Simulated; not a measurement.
# Mo3S: a trial structure relaxed, part 3 of 4

Where does Mo3S go from the start given, Na3As type (P6_3/mmc, No. 194)?

DFT PBE, scalar-relativistic, plane waves, PAW. The steps go on from the part before.

## Step 4: Coarse relaxation


input.yaml reads:

```yaml
crystal:
  lattice:
    - [4.455100376, 0.0, 0.0]
    - [-2.227550188, 3.8582301021, 0.0]
    - [0.0, 0.0, 7.1528875099]
  atoms:
    - { symbol: Mo, position: [0.0, 0.0, 0.25] }
    - { symbol: Mo, position: [0.0, 0.0, 0.75] }
    - { symbol: Mo, position: [0.3333333333, 0.6666666667, 0.5630787185] }
    - { symbol: Mo, position: [0.6666666667, 0.3333333333, 0.0630787185] }
    - { symbol: Mo, position: [0.3333333333, 0.6666666667, 0.9369212815] }
    - { symbol: Mo, position: [0.6666666667, 0.3333333333, 0.4369212815] }
    - { symbol: S, position: [0.3333333333, 0.6666666667, 0.25] }
    - { symbol: S, position: [0.6666666667, 0.3333333333, 0.75] }
basis:
  ecutwfc: 420
kpoints:
  mp_grid: { grid: [6, 6, 4] }
hamiltonian:
  xc: pbe
scf:
  occupations: { method: gaussian, width: 0.1 }
  lower_state_search: "off"
output:
  forces: true
  stress: true
  eigenvalues: true
relax:
  adjacent_minimum: "off"
  f_tol: 0.04
  max_steps: 70
  cell: { stress_tol: 0.4 }
```

Launch:

```bash
$ dft run input.yaml --threads 1 --pin off --max-ram 2560MiB --backend cpu --events-out ev --progress --plain --runs-dir out
```

The program printed:

```text
Warning: RAYON_NUM_THREADS=1 ignored (pool sized by the plan → 1); use --threads N
Engine: dft, aarch64-unknown-linux-gnu
Pseudopotentials: kind: paw
Pseudopotential: Mo, paw, valence charge 14, recommended cutoff 420 eV (normal), Mo.paw
Pseudopotential: S, paw, valence charge 6, recommended cutoff 420 eV (normal), S.paw
Functional definition: PBE
  parameter kappa = 0.804
  parameter beta = 0.06672455060314922
  exchange = pbe_x(kappa = kappa, mu = beta*pi^2/3)
  correlation = pbe_c(beta = beta)
Crystal: 8 atoms, lattice volume = 122.950 Å³
Basis set: ecut = 420 eV, 2381 PW (Γ), exchange–correlation on 60×60×96 points (8 copies of the dense FFT grid, shifted against one another)
Bands: 58, of which v1, the nominal top of the filled ones, is band 48 counted from 1 (47 counted from 0)
Symmetry: 24 space group operations
Space group: P63/mmc (ITA 194), of the structure as read, at distance tolerance 5.0e-5 Å
k-points: 21 of 144
Non-local potential: Mo, projectors of the file, l = 0: 3, l = 1: 2, l = 2: 2, l = 3: 1
Non-local potential: S, projectors of the file, l = 0: 2, l = 1: 2, l = 2: 2
PAW form: soft (Blöchl's): semilocal exchange-correlation on the pseudo side does not see the compensation charge
PAW one-centre angular grid: Mo, 590 points (default); XC on 64 Gauss nodes
PAW one-centre angular grid: S, 110 points (default); XC on 64 Gauss nodes
Initial density: superposition of atomic densities (neutral atoms: chi_scale 0, normalization atom), corrected by the library's trained network
Initial wavefunctions: pseudopotential atomic-orbital guess
Functional: x = pbe(κ = 0.804, μ = 0.2195149727645171), c = pbe(β = 0.06672455060314922)
SCF iter   1: F=—  HF=-31536.989401 eV  |F-HF|=—  |Δ(HF+E_count)|=         —  Δρ=1.30e-2  dr2=3.51e-1  ethr=1.77e-3  ⟨swp⟩=5.2  Hψ=4278  notcnv=0
preconditioner: auto → Kerker (q_TF=auto, 2.618 Å⁻¹)  [metal: Δε(μ)=0.017 eV  Ē_g=5.526 eV  σ=0.100 eV  W_gap=0.09  n_scr=34 (ndim 8)  ℏωp=23.2 eV  f_vac=0.000  D(μ)=8.80/eV (n_scr^D=98)]
SCF iter   2: F=—  HF=-31536.955429 eV  |F-HF|=—  |Δ(HF+E_count)|=   3.40e-2  Δρ=6.29e-3  dr2=7.32e-2  ethr=3.66e-4  ⟨swp⟩=1.0  Hψ=1407  notcnv=0
SCF iter   3: F=—  HF=-31536.946699 eV  |F-HF|=—  |Δ(HF+E_count)|=   8.73e-3  Δρ=8.70e-4  dr2=7.11e-4  ethr=7.63e-5  ⟨swp⟩=2.0  Hψ=1420  notcnv=0
SCF iter   4: F=—  HF=-31536.946531 eV  |F-HF|=—  |Δ(HF+E_count)|=   1.67e-4  Δρ=1.66e-4  dr2=5.12e-5  ethr=7.40e-7  ⟨swp⟩=2.0  Hψ=1647  notcnv=0
SCF iter   5: F=—  HF=-31536.946601 eV  |F-HF|=—  |Δ(HF+E_count)|=   6.92e-5  Δρ=3.80e-5  dr2=1.68e-6  ethr=5.33e-8  ⟨swp⟩=2.1  Hψ=1617  notcnv=0
SCF iter   6: F=-31536.946600 eV  HF=-31536.946600 eV  |F-HF|=4.38e-8  |Δ(HF+E_count)|=   2.16e-7  Δρ=6.54e-6  dr2=8.15e-8  ethr=1.04e-10  ⟨swp⟩=9.0  Hψ=5027  notcnv=0
SCF 1 converged in 6 iterations: F = -31536.946600 eV  dr2 = 8.15e-8
relax step   1: F+E_penalty+E_count = -31536.94660045 eV  Δ(F+E_penalty+E_count) = +0.000e0 eV  max|allowed force component| = 3.268e-1 eV/Å  Δτ_max = 0.0000 Å  P = -0.195 GPa  Ω = 122.950 Å³  (6 SCF iters, dr2 threshold 1.00e-7 eV, accepted)
Crystal: 8 atoms, lattice volume = 122.869 Å³
Basis set: ecut = 420 eV, 2407 PW (Γ), exchange–correlation on 60×60×96 points (8 copies of the dense FFT grid, shifted against one another)
Initial density: handed on by an earlier stage of this run
Initial wavefunctions: those handed on with the density
iter 1 solved again at ethr=2.24e-5 eV; its pass at ethr=3.10e-3 eV (dr2=2.15e-2 eV) is discarded
SCF iter   1: F=—  HF=-31536.980305 eV  |F-HF|=—  |Δ(HF+E_count)|=         —  Δρ=4.50e-3  dr2=2.07e-2  ethr=2.24e-5  ⟨swp⟩=1.5  Hψ=5539  notcnv=0
preconditioner: auto → Kerker (q_TF=auto, 2.618 Å⁻¹)  [metal: Δε(μ)=0.010 eV  Ē_g=5.522 eV  σ=0.100 eV  W_gap=0.06  n_scr=36 (ndim 8)  ℏωp=23.2 eV  f_vac=0.000  D(μ)=9.75/eV (n_scr^D=110)]
SCF iter   2: F=—  HF=-31536.977487 eV  |F-HF|=—  |Δ(HF+E_count)|=   2.82e-3  Δρ=2.51e-3  dr2=6.60e-3  ethr=2.16e-5  ⟨swp⟩=1.0  Hψ=1218  notcnv=0
SCF iter   3: F=—  HF=-31536.976195 eV  |F-HF|=—  |Δ(HF+E_count)|=   1.29e-3  Δρ=3.06e-4  dr2=1.21e-4  ethr=6.87e-6  ⟨swp⟩=2.1  Hψ=1538  notcnv=0
SCF iter   4: F=—  HF=-31536.976212 eV  |F-HF|=—  |Δ(HF+E_count)|=   1.68e-5  Δρ=5.98e-5  dr2=3.05e-6  ethr=1.26e-7  ⟨swp⟩=2.0  Hψ=1658  notcnv=0
iter 5 did not close the SCF: its close was put off for the readings that it lacked (scf_convergence_deferred on its scf_iter line)
SCF iter   5: F=-31536.976211 eV  HF=-31536.976211 eV  |F-HF|=1.78e-8  |Δ(HF+E_count)|=   2.89e-7  Δρ=1.13e-5  dr2=1.22e-7  ethr=3.18e-9  ⟨swp⟩=2.0  Hψ=1644  notcnv=0
SCF iter   6: F=-31536.976211 eV  HF=-31536.976211 eV  |F-HF|=2.39e-9  |Δ(HF+E_count)|=   2.86e-9  Δρ=2.60e-6  dr2=8.14e-9  ethr=1.27e-10  ⟨swp⟩=1.6  Hψ=3557  notcnv=0
SCF 2 converged in 6 iterations: F = -31536.976211 eV  dr2 = 8.14e-9
relax step   2: F+E_penalty+E_count = -31536.97621140 eV  Δ(F+E_penalty+E_count) = -2.961e-2 eV  max|allowed force component| = 9.032e-3 eV/Å  Δτ_max = 0.0288 Å  P = -0.075 GPa  Ω = 122.869 Å³  energy of the carried Pulay correction = +1.944e-5 eV  (6 SCF iters, dr2 threshold 8.00e-7 eV, accepted)
Crystal: 8 atoms, lattice volume = 122.929 Å³
Basis set: ecut = 420 eV, 2383 PW (Γ), exchange–correlation on 60×60×96 points (8 copies of the dense FFT grid, shifted against one another)
iter 1 solved again at ethr=1.87e-7 eV; its pass at ethr=3.10e-3 eV (dr2=1.79e-4 eV) is discarded
SCF iter   1: F=—  HF=-31536.977914 eV  |F-HF|=—  |Δ(HF+E_count)|=         —  Δρ=5.76e-4  dr2=2.94e-4  ethr=1.87e-7  ⟨swp⟩=3.1  Hψ=5915  notcnv=0
preconditioner: auto → Kerker (q_TF=auto, 2.618 Å⁻¹)  [metal: Δε(μ)=0.019 eV  Ē_g=5.517 eV  σ=0.100 eV  W_gap=0.11  n_scr=36 (ndim 8)  ℏωp=23.2 eV  f_vac=0.000  D(μ)=9.86/eV (n_scr^D=110)]
SCF iter   2: F=—  HF=-31536.977918 eV  |F-HF|=—  |Δ(HF+E_count)|=   4.47e-6  Δρ=3.26e-4  dr2=9.88e-5  ethr=1.87e-7  ⟨swp⟩=1.1  Hψ=1222  notcnv=0
SCF iter   3: F=—  HF=-31536.977895 eV  |F-HF|=—  |Δ(HF+E_count)|=   2.30e-5  Δρ=3.63e-5  dr2=9.67e-7  ethr=1.03e-7  ⟨swp⟩=2.1  Hψ=1691  notcnv=0
iter 4 did not close the SCF: its close was put off for the readings that it lacked (scf_convergence_deferred on its scf_iter line)
SCF iter   4: F=-31536.977895 eV  HF=-31536.977895 eV  |F-HF|=1.05e-8  |Δ(HF+E_count)|=   1.22e-7  Δρ=5.72e-6  dr2=3.85e-8  ethr=1.01e-9  ⟨swp⟩=2.2  Hψ=2049  notcnv=0
iter 5 did not close the SCF: its close was put off for the readings that it lacked (scf_convergence_deferred on its scf_iter line)
SCF iter   5: F=-31536.977895 eV  HF=-31536.977895 eV  |F-HF|=5.31e-10  |Δ(HF+E_count)|=   1.80e-9  Δρ=1.22e-6  dr2=1.78e-9  ethr=4.02e-11  ⟨swp⟩=2.0  Hψ=1636  notcnv=0
SCF iter   6: F=-31536.977895 eV  HF=-31536.977895 eV  |F-HF|=4.73e-11  |Δ(HF+E_count)|=  1.53e-10  Δρ=3.41e-7  dr2=1.74e-10  ethr=1.85e-12  ⟨swp⟩=1.1  Hψ=3031  notcnv=0
SCF 3 converged in 6 iterations: F = -31536.977895 eV  dr2 = 1.74e-10
relax step   3: F+E_penalty+E_count = -31536.97789514 eV  Δ(F+E_penalty+E_count) = -1.684e-3 eV  max|allowed force component| = 2.933e-2 eV/Å  Δτ_max = 0.0027 Å  P = -0.126 GPa  Ω = 122.929 Å³  energy of the carried Pulay correction = +4.991e-6 eV  (6 SCF iters, dr2 threshold 8.00e-7 eV, accepted)
Crystal: 8 atoms, lattice volume = 122.861 Å³
Basis set: ecut = 420 eV, 2359 PW (Γ), exchange–correlation on 60×60×96 points (8 copies of the dense FFT grid, shifted against one another)
iter 1 solved again at ethr=3.29e-7 eV; its pass at ethr=3.10e-3 eV (dr2=3.16e-4 eV) is discarded
SCF iter   1: F=—  HF=-31536.978170 eV  |F-HF|=—  |Δ(HF+E_count)|=         —  Δρ=4.97e-4  dr2=3.24e-4  ethr=3.29e-7  ⟨swp⟩=2.1  Hψ=5198  notcnv=0
preconditioner: auto → Kerker (q_TF=auto, 2.618 Å⁻¹)  [metal: Δε(μ)=0.022 eV  Ē_g=5.524 eV  σ=0.100 eV  W_gap=0.12  n_scr=36 (ndim 8)  ℏωp=23.2 eV  f_vac=0.000  D(μ)=9.77/eV (n_scr^D=110)]
SCF iter   2: F=—  HF=-31536.978189 eV  |F-HF|=—  |Δ(HF+E_count)|=   1.93e-5  Δρ=2.69e-4  dr2=8.13e-5  ethr=3.29e-7  ⟨swp⟩=1.1  Hψ=1220  notcnv=0
SCF iter   3: F=—  HF=-31536.978172 eV  |F-HF|=—  |Δ(HF+E_count)|=   1.74e-5  Δρ=4.48e-5  dr2=3.98e-6  ethr=8.47e-8  ⟨swp⟩=2.0  Hψ=1541  notcnv=0
iter 4 did not close the SCF: its close was put off for the readings that it lacked (scf_convergence_deferred on its scf_iter line)
SCF iter   4: F=-31536.978171 eV  HF=-31536.978171 eV  |F-HF|=7.41e-8  |Δ(HF+E_count)|=   9.09e-7  Δρ=1.14e-5  dr2=1.61e-7  ethr=4.14e-9  ⟨swp⟩=2.0  Hψ=1722  notcnv=0
iter 5 did not close the SCF: its close was put off for the readings that it lacked (scf_convergence_deferred on its scf_iter line)
SCF iter   5: F=-31536.978171 eV  HF=-31536.978171 eV  |F-HF|=3.70e-9  |Δ(HF+E_count)|=   2.91e-8  Δρ=2.29e-6  dr2=6.75e-9  ethr=1.68e-10  ⟨swp⟩=2.0  Hψ=1684  notcnv=0
SCF iter   6: F=-31536.978171 eV  HF=-31536.978171 eV  |F-HF|=3.24e-10  |Δ(HF+E_count)|=   1.37e-9  Δρ=5.17e-7  dr2=5.57e-10  ethr=7.03e-12  ⟨swp⟩=1.0  Hψ=3308  notcnv=0
SCF 4 converged in 6 iterations: F = -31536.978171 eV  dr2 = 5.57e-10
relax step   4: F+E_penalty+E_count = -31536.97817065 eV  Δ(F+E_penalty+E_count) = -2.755e-4 eV  max|allowed force component| = 5.793e-3 eV/Å  Δτ_max = 0.0022 Å  P = +0.097 GPa  Ω = 122.861 Å³  energy of the carried Pulay correction = +2.128e-5 eV  (6 SCF iters, dr2 threshold 4.62e-7 eV, accepted)
Basis set: ecut = 420 eV, 2359 PW (Γ), exchange–correlation on 60×60×100 points (8 copies of the dense FFT grid, shifted against one another)
Initial wavefunctions: pseudopotential atomic-orbital guess (no wavefunctions were taken with the density)
iter 1 solved again at ethr=1.33e-7 eV; its pass at ethr=3.10e-3 eV (dr2=1.28e-4 eV) is discarded
SCF iter   1: F=—  HF=-31536.978161 eV  |F-HF|=—  |Δ(HF+E_count)|=         —  Δρ=7.67e-5  dr2=2.24e-7  ethr=1.33e-7  ⟨swp⟩=3.2  Hψ=7200  notcnv=0
preconditioner: auto → Kerker (q_TF=auto, 2.618 Å⁻¹)  [metal: Δε(μ)=0.021 eV  Ē_g=5.523 eV  σ=0.100 eV  W_gap=0.12  n_scr=36 (ndim 8)  ℏωp=23.2 eV  f_vac=0.000  D(μ)=9.78/eV (n_scr^D=110)]
SCF iter   2: F=—  HF=-31536.978156 eV  |F-HF|=—  |Δ(HF+E_count)|=   5.13e-6  Δρ=3.90e-5  dr2=5.56e-8  ethr=2.34e-10  ⟨swp⟩=2.0  Hψ=2062  notcnv=0
iter 3 did not close the SCF: its close was put off for the readings that it lacked (scf_convergence_deferred on its scf_iter line)
SCF iter   3: F=-31536.978160 eV  HF=-31536.978160 eV  |F-HF|=6.52e-9  |Δ(HF+E_count)|=   3.86e-6  Δρ=1.90e-6  dr2=7.44e-10  ethr=5.79e-11  ⟨swp⟩=2.1  Hψ=2107  notcnv=0
iter 4 did not close the SCF: its close was put off for the readings that it lacked (scf_convergence_deferred on its scf_iter line)
SCF iter   4: F=-31536.978160 eV  HF=-31536.978160 eV  |F-HF|=7.28e-12  |Δ(HF+E_count)|=   6.82e-9  Δρ=3.52e-7  dr2=8.00e-11  ethr=1.00e-12  ⟨swp⟩=2.0  Hψ=1526  notcnv=0
iter 5 did not close the SCF: its close was put off for the readings that it lacked (scf_convergence_deferred on its scf_iter line)
SCF iter   5: F=-31536.978160 eV  HF=-31536.978160 eV  |F-HF|=3.64e-12  |Δ(HF+E_count)|=  2.55e-11  Δρ=5.12e-8  dr2=2.61e-12  ethr=1.00e-12  ⟨swp⟩=1.0  Hψ=1218  notcnv=0
iter 6 did not close the SCF: its close was put off for the readings that it lacked (scf_convergence_deferred on its scf_iter line)
SCF iter   6: F=-31536.978160 eV  HF=-31536.978160 eV  |F-HF|=3.64e-12  |Δ(HF+E_count)|=    0.00e0  Δρ=1.51e-8  dr2=5.78e-13  ethr=1.00e-12  ⟨swp⟩=1.0  Hψ=1218  notcnv=0
SCF iter   7: F=-31536.978160 eV  HF=-31536.978160 eV  |F-HF|=3.64e-12  |Δ(HF+E_count)|=    0.00e0  Δρ=4.26e-9  dr2=2.61e-14  ethr=1.00e-12  ⟨swp⟩=1.0  Hψ=2520  notcnv=0
SCF 5 converged in 7 iterations: F = -31536.978160 eV  dr2 = 2.61e-14
relax step   5: F+E_penalty+E_count = -31536.97815999 eV  Δ(F+E_penalty+E_count) = +1.066e-5 eV  max|allowed force component| = 5.774e-3 eV/Å  Δτ_max = 0.0000 Å  P = +0.097 GPa  Ω = 122.861 Å³  stress off target by 1.44e-1 GPa  SCF on the basis re-selected at this cell (its energy is not comparable with the rows above)  (7 SCF iters)
basis re-selected at this cell: Δ(F+E_penalty+E_count) = +1.066e-5 eV, ΔP = +0.000 GPa vs the last step (what re-selecting the basis moved, of the pressure what is left beyond the Pulay correction that the steps carried, after the strain that the cell walked since its last selection, with what the two solves' SCF thresholds leave and, on support functions, any second-order correction that the steps lacked; it is no measure of the basis error at this ecutwfc). The dense FFT grid was sized anew with the basis: this SCF ran on 30×30×50 points, the steps before it on 30×30×48, so part of this shift can come from that change (see relax.cell in the input reference). This SCF's stress stands 1.44e-1 GPa from its target on what of the cell is left free (relax.cell.stress_tol is 4.00e-1 GPa) and its largest allowed force component is 5.77e-3 eV/Å (relax.f_tol is 4.00e-2 eV/Å): within both
SCF converged after 7 iterations
Free energy (F): -31536.978160 eV
Harris-Foulkes:  -31536.978160 eV  (|F-HF|=3.64e-12)
Internal energy: -31536.929277 eV  (E = F + TS)
E sigma→0 (E₀):  -31536.953718 eV
Entropy (-TS):   -0.048883 eV (-6.110 meV/atom)
Fermi energy:    19.062777 eV
--- Per-component energies (eV) ---
  E_band       = -388.619732
  E_kinetic    = 2874.522356
  E_local      = -5423.095822  (includes V_loc(G=0)·N_el)
  E_nonlocal   = 919.248366
  E_hartree    = 1834.955482
  E_xc         = -1297.290675
  E_vxc        = -1552.311272  (∫ρ·V_xc dr)
  E_paw        = -20410.748483  (= ΣΔE_a)
  E_vpaw       = -876.894599  (= ΣTr[D̂ρ^β])
  E_aug_tail   = 0.000272  (compensation charges beyond the density's cutoff)
  E_ewald      = -10034.520772
  E_smearing   = -0.048883  (= −TS)
  E_closure    = -0.000000  (closes the sum)
  Σ components = -31536.978160   (vs F -31536.978160, Δ=0.00e0)
--- Forces (eV/Å), atoms counted from 1 ---
  atom   1  Mo     0.00000000     0.00000000     0.00000000
  atom   2  Mo    -0.00000000    -0.00000000    -0.00000000
  atom   3  Mo     0.00000000     0.00000000     0.00577387
  atom   4  Mo     0.00000000    -0.00000000     0.00577387
  atom   5  Mo     0.00000000     0.00000000    -0.00577387
  atom   6  Mo    -0.00000000    -0.00000000    -0.00577387
  atom   7  S      0.00000000     0.00000000     0.00000000
  atom   8  S      0.00000000    -0.00000000    -0.00000000
  max |Σ_I F_I| component: 6.94e-17 eV/Å
--- Stress (GPa, compression-positive) ---
        0.073173      -0.000000       0.000000
       -0.000000       0.073173       0.000000
        0.000000       0.000000       0.143523
  P = ⅓ Tr σ = 0.0966 GPa (0.966 kbar)
--- Band table (eV; the first three rows and the last of 21) ---
  k-point 0: bands = ["-42.2353", "-42.1973", "-42.0929", "-42.0875", "-41.9325", "-41.8913", "-16.5540", "-16.5540", "-16.5092", "-16.4566", "-16.4244", "-16.4244", "-16.3730", "-16.3730", "-16.3358", "-16.3309", "-16.2020", "-16.2020", "-16.0237", "-15.9871", "-15.8130", "-15.8130", "-15.7721", "-15.7721", "3.3242", "3.8957", "11.4661", "11.4661", "12.2022", "12.5292", "12.5292", "12.6564", "14.3267", "15.1732", "15.1732", "15.6621", "16.0718", "16.0718", "16.1965", "16.1965", "16.3637", "17.2039", "17.2039", "18.4010", "18.4520", "18.4520", "18.7525", "19.6911", "19.6911", "19.7037", "19.7037", "19.8933", "19.8933", "20.6330", "21.1811", "21.1811", "21.1856", "21.8758"]
  k-point 1: bands = ["-42.2302", "-42.2034", "-42.0923", "-42.0886", "-41.9256", "-41.8966", "-16.5430", "-16.5430", "-16.5040", "-16.4675", "-16.4646", "-16.4646", "-16.3277", "-16.3277", "-16.3215", "-16.3178", "-16.2202", "-16.2202", "-16.0305", "-16.0036", "-15.8059", "-15.8059", "-15.7772", "-15.7772", "3.4262", "3.8345", "11.5962", "11.5962", "11.9824", "12.3255", "12.3408", "12.3408", "14.5541", "15.2684", "15.2684", "15.6318", "15.9016", "15.9016", "16.3215", "16.3215", "16.8399", "17.0143", "17.0143", "18.4748", "18.7303", "18.7303", "19.1989", "19.5495", "19.5495", "19.9345", "19.9345", "19.9489", "19.9489", "20.4562", "21.2001", "21.2001", "21.4442", "21.7342"]
  k-point 2: bands = ["-42.2172", "-42.2172", "-42.0907", "-42.0907", "-41.9104", "-41.9104", "-16.5116", "-16.5116", "-16.5116", "-16.5116", "-16.4882", "-16.4882", "-16.3054", "-16.3054", "-16.2672", "-16.2672", "-16.2672", "-16.2672", "-16.0296", "-16.0296", "-15.7905", "-15.7905", "-15.7905", "-15.7905", "3.6507", "3.6507", "11.9203", "11.9203", "11.9402", "11.9402", "11.9402", "11.9402", "15.0834", "15.0834", "15.5503", "15.5503", "15.5503", "15.5503", "16.6383", "16.6383", "16.6383", "16.6383", "18.0089", "18.0089", "19.2451", "19.2451", "19.2451", "19.2451", "20.0357", "20.0357", "20.0559", "20.0559", "20.0559", "20.0559", "21.3536", "21.3536", "21.3536", "21.3536"]
  k-point 20: bands = ["-42.1890", "-42.1890", "-42.0403", "-42.0403", "-41.9901", "-41.9901", "-16.6263", "-16.6263", "-16.6219", "-16.6219", "-16.5555", "-16.5555", "-16.2622", "-16.2622", "-16.2397", "-16.2397", "-16.0855", "-16.0855", "-15.9840", "-15.9840", "-15.8725", "-15.8725", "-15.7254", "-15.7254", "3.9433", "3.9433", "11.7826", "11.7826", "11.8125", "11.8125", "12.7885", "12.7885", "15.1228", "15.1228", "15.2531", "15.2531", "16.6270", "16.6270", "17.0021", "17.0021", "17.1548", "17.1548", "17.4252", "17.4252", "17.9555", "17.9555", "18.5248", "18.5248", "18.7691", "18.7691", "20.2419", "20.2419", "20.3085", "20.3085", "20.3577", "20.3577", "20.7920", "20.7920"]
--- Relaxed structure (4 steps of the walk, 4 accepted, 1 SCFs on fresh bases) ---
  F+E_penalty+E_count = -31536.97815999 eV   max|allowed force component| = 5.774e-3 eV/Å   (the final SCF, on the basis selected at the relaxed cell)
  cell:  # Å, volume = 122.8610 Å³
    - [4.431931853127964, 0.0, 0.0]
    - [-2.215965926563982, 3.8381655726502606, 0.0]
    - [0.0, 0.0, 7.2226618754178284]
  atoms:
    - { symbol: Mo, position: [2.25976108272963e-33, 4.636602810692257e-33, 0.25000000000000006] }
    - { symbol: Mo, position: [-2.2328891215867105e-33, -4.5648464814474956e-33, 0.75] }
    - { symbol: Mo, position: [0.3333333333333334, 0.6666666666666669, 0.5591235580215416] }
    - { symbol: Mo, position: [0.6666666666666666, 0.3333333333333334, 0.05912355802154159] }
    - { symbol: Mo, position: [0.3333333333333334, 0.6666666666666669, 0.9408764419784584] }
    - { symbol: Mo, position: [0.6666666666666666, 0.3333333333333334, 0.44087644197845843] }
    - { symbol: S, position: [0.3333333333333334, 0.6666666666666669, 0.25000000000000006] }
    - { symbol: S, position: [0.6666666666666666, 0.3333333333333334, 0.75] }
```

Wall time 50 s (1 thread of Arm Neoverse V1, shared host); peak memory 0.43 GiB.

Step by step:

```
step  energy from step 1 (eV/cell)  largest force component (eV/Å)  pressure (GPa)  volume (Å³)
   1                        0.0000                          0.3268           -0.20       122.95
   2                       -0.0296                          0.0090           -0.07       122.87
   3                       -0.0313                          0.0293           -0.13       122.93
   4                       -0.0316                          0.0058            0.10       122.86
   5                       -0.0316                          0.0058            0.10       122.86
```

Step 1 is the start. Step 5 repeats the geometry before it on a plane-wave basis chosen anew for that cell, so its energy need not be comparable with the rows above.

|  | before | after | change |
| --- | --- | --- | --- |
| a (Å) | 4.455 | 4.432 | -0.5 % |
| b (Å) | 4.455 | 4.432 | -0.5 % |
| c (Å) | 7.153 | 7.223 | +1.0 % |
| volume (Å³/atom) | 15.37 | 15.36 | -0.1 % |
| shortest distance (Å) | 2.239 | 2.233 | -0.3 % |
| space group (0.01 Å) | P6_3/mmc | P6_3/mmc | same |

Forces and stress were held to the start's 24 operations: a distortion of lower symmetry was not tested.

[end of part 3 of 4]
